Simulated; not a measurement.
# UCCSD(T)/def2-SVP run of CH2F3Si (SMILES [CH2][Si](F)(F)F)

Aim: the electronic atomisation energy of CH2F3Si at UCCSD(T)/def2-SVP, from 5 runs. 

The calculation is run with an electronic-structure code.

59 further runs of the same task are left out: 59 set aside as unsound or not needed. Runs told in other sessions of the task aren't counted.

### 1 The molecule

CH2F3Si: 7 atoms, total charge 0, spin state doublet. SMILES: `[CH2][Si](F)(F)F`. Geometry: relaxed at PBE0-D4/def2-TZVP.

Bond lengths: C1–Si2 1.812 Å, Si2–F3 1.577 Å, Si2–F4 1.578 Å, Si2–F5 1.577 Å, C1–H6 1.084 Å, C1–H7 1.084 Å. Angles: C1–Si2–F3 111.1°, C1–Si2–F4 112.7°, C1–Si2–F5 111.2°, F3–Si2–F4 106.8°, F3–Si2–F5 108.2°, F4–Si2–F5 106.7°, Si2–C1–H6 122.2°, Si2–C1–H7 122.2°, H6–C1–H7 115.6°.

### 2 The energy at UCCSD(T)/def2-SVP

Contents of input.yaml:

```yaml
crystal:
  periodic: [false, false, false]
  atoms:
    - {symbol: C, position_ang: [-0.691800, 0.401700, 0.763500]}
    - {symbol: Si, position_ang: [0.442900, -0.260900, -0.483500]}
    - {symbol: F, position_ang: [0.009400, 0.178500, -1.934200]}
    - {symbol: F, position_ang: [0.495400, -1.838000, -0.481100]}
    - {symbol: F, position_ang: [1.916900, 0.241300, -0.236600]}
    - {symbol: H, position_ang: [-1.731100, 0.616200, 0.542200]}
    - {symbol: H, position_ang: [-0.380400, 0.593100, 1.784100]}
basis:
  gaussian:
    orbitals: def2-SVP
magnetization:
  spin_polarized: true
  initial_magnetization: 1
correlation:
  method: ccsd_t
  frozen_orbitals: {C: 1, F: 1, H: 0, Si: 5}
accuracy: high
scf:
  omitted_lower_state_checks: [cluster_reference, increment]
```

Command:

```console
dft run input.yaml --threads 1 --pin off --max-ram 2610MiB --events-out events.jsonl --progress --plain --runs-dir runs
```

Standard output, shortened:

```text
Warning: RAYON_NUM_THREADS=1 ignored (pool sized by the plan → 1); use --threads N
Functional definition: HF
  name "HF"
[...]
1745 factors; integrals over basis functions are off by at most 4.0e-9 eV
[...]
mean field -17036.57864877 eV, -626.0827175344 hartree, gradient 1.5e-8 eV, S^2 0.758918; 0 other end points of the search recorded, 0 dependent functions left out
9 core orbitals not correlated: weight in the atoms' cores, before any rotation towards them, 1.000 or more for the frozen orbitals, at most 0.000 for the correlated occupied ones
reference -17036.57864877 eV, -626.0827175344 hartree; 16, 15 occupied and 59, 60 virtual orbitals, 1745 factors
second order -20.45505372 eV of doubles, -0.00000000 eV of singles
cycle   1  -20.63576117 eV  change   -1.8e-1 eV  update   9.3e-2
[...]
cycle  21  -21.13441795 eV  change  -2.0e-10 eV  update   3.5e-9
perturbative correction -0.33965748 eV, -0.0124821823 hartree
Total energy: -17058.05272420 eV, -626.8718752510 hartree
Checks for a lower state left out: cluster_reference, increment
```


### 3 The C atom

Contents of in.yaml:

```yaml
crystal:
  periodic: [false, false, false]
  atoms:
    - {symbol: C, position_ang: [0.000000, 0.000000, 0.000000]}
basis:
  gaussian: {orbitals: def2-SVP}
magnetization: {spin_polarized: true, initial_magnetization: 2}
correlation: {method: ccsd_t, frozen_orbitals: {C: 1}}
accuracy: high
scf: {omitted_lower_state_checks: [cluster_reference, increment]}
```

Command:

```console
dft run in.yaml --threads 1 --pin off --max-ram 2610MiB --events-out events.jsonl --progress --plain --runs-dir runs
```

Standard output, shortened:

```text
Warning: RAYON_NUM_THREADS=1 ignored (pool sized by the plan → 1); use --threads N
Functional definition: HF
  name "HF"
[...]
95 factors; integrals over basis functions are off by at most 1.9e-9 eV
[...]
mean field -1024.37889008 eV, -37.6452298613 hartree, gradient 4.4e-9 eV, S^2 2.006584; 3 other end points of the search recorded, 0 dependent functions left out
1 core orbitals not correlated: weight in the atoms' cores, before any rotation towards them, 1.000 or more for the frozen orbitals, at most 0.000 for the correlated occupied ones
reference -1024.37889008 eV, -37.6452298613 hartree; 3, 1 occupied and 10, 12 virtual orbitals, 95 factors
second order -1.36297658 eV of doubles, -0.00000000 eV of singles
cycle   1  -1.70499296 eV  change   -3.4e-1 eV  update   4.4e-2
[...]
cycle  16  -1.88210371 eV  change   1.4e-10 eV  update  5.4e-11
perturbative correction -0.02748525 eV, -0.0010100644 hartree
Total energy: -1026.28847904 eV, -37.7154059615 hartree
Checks for a lower state left out: cluster_reference, increment
```

It took 0.16 s on 1 thread of Arm Neoverse V2, shared host.

### 4 The F atom

Contents of molecule.yaml:

```yaml
crystal:
  periodic: [false, false, false]
  atoms:
    - {symbol: F, position_ang: [0.000000, 0.000000, 0.000000]}
basis:
  gaussian:
    orbitals: def2-SVP
magnetization:
  spin_polarized: true
  initial_magnetization: 1
correlation:
  method: ccsd_t
  frozen_orbitals: {F: 1}
accuracy: high
scf:
  omitted_lower_state_checks: [cluster_reference, increment]
```

Run the same way, it converges to -99.43472 Eh (log not shown).

### 5 The H atom: a single-point energy at UHF/def2-SVP

Contents of run.yaml:

```yaml
crystal:
  periodic: [false, false, false]
  atoms:
    - {symbol: H, position_ang: [0.000000, 0.000000, 0.000000]}
basis:
  gaussian:
    orbitals: def2-SVP
magnetization:
  spin_polarized: true
  initial_magnetization: 1
hamiltonian:
  xc: hf
accuracy: high
```

Run the same way, it converges to -0.49928 Eh (log not shown).

### 6 The Si atom, same level

Contents of in.yaml:

```yaml
crystal:
  periodic: [false, false, false]
  atoms:
    - {symbol: Si, position_ang: [0.000000, 0.000000, 0.000000]}
basis:
  gaussian: {orbitals: def2-SVP}
magnetization: {spin_polarized: true, initial_magnetization: 2}
correlation: {method: ccsd_t, frozen_orbitals: {Si: 5}}
accuracy: high
scf: {omitted_lower_state_checks: [cluster_reference, increment]}
```

Run the same way, it converges to -288.81556 Eh (log not shown).

### 7 Outcome

At UCCSD(T)/def2-SVP, 9 core orbitals frozen:

| quantity | value |
| --- | --- |
| molecule: total energy | -626.87188 Eh |
| molecule: correlation energy (9 core orbitals frozen) | -789.2 mEh |
| molecule: (T) correction | -12.48 mEh |
| molecule: ⟨S²⟩ of the reference determinant | 0.759 |
| molecule: T1 diagnostic | 0.011 |
| C atom: total energy | -37.71541 Eh |
| C atom: correlation energy (1 core orbital frozen) | -70.2 mEh |
| C atom: (T) correction | -1.01 mEh |
| C atom: ⟨S²⟩ of the reference determinant | 2.007 |
| C atom: T1 diagnostic | 0.007 |
| F atom: total energy | -99.43472 Eh |
| F atom: correlation energy (1 core orbital frozen) | -150.7 mEh |
| F atom: (T) correction | -0.92 mEh |
| F atom: ⟨S²⟩ of the reference determinant | 0.752 |
| F atom: T1 diagnostic | 0.003 |
| H atom: total energy | -0.49928 Eh |
| H atom: ⟨S²⟩ | 0.750 |
| Si atom: total energy | -288.81556 Eh |
| Si atom: correlation energy (5 core orbitals frozen) | -62.4 mEh |
| Si atom: (T) correction | -0.98 mEh |
| Si atom: ⟨S²⟩ of the reference determinant | 2.009 |
| Si atom: T1 diagnostic | 0.010 |
| electronic atomisation energy | 28.251 eV |

In words: Taking the molecule apart into free atoms costs 28.25 eV (2726 kJ/mol), before zero-point energy and without spin-orbit coupling. The triples (molecule) make up 1.6 % of the correlation energy. The triples (C atom) make up 1.4 % of the correlation energy. The triples (F atom) make up 0.6 % of the correlation energy. The triples (Si atom) make up 1.6 % of the correlation energy.
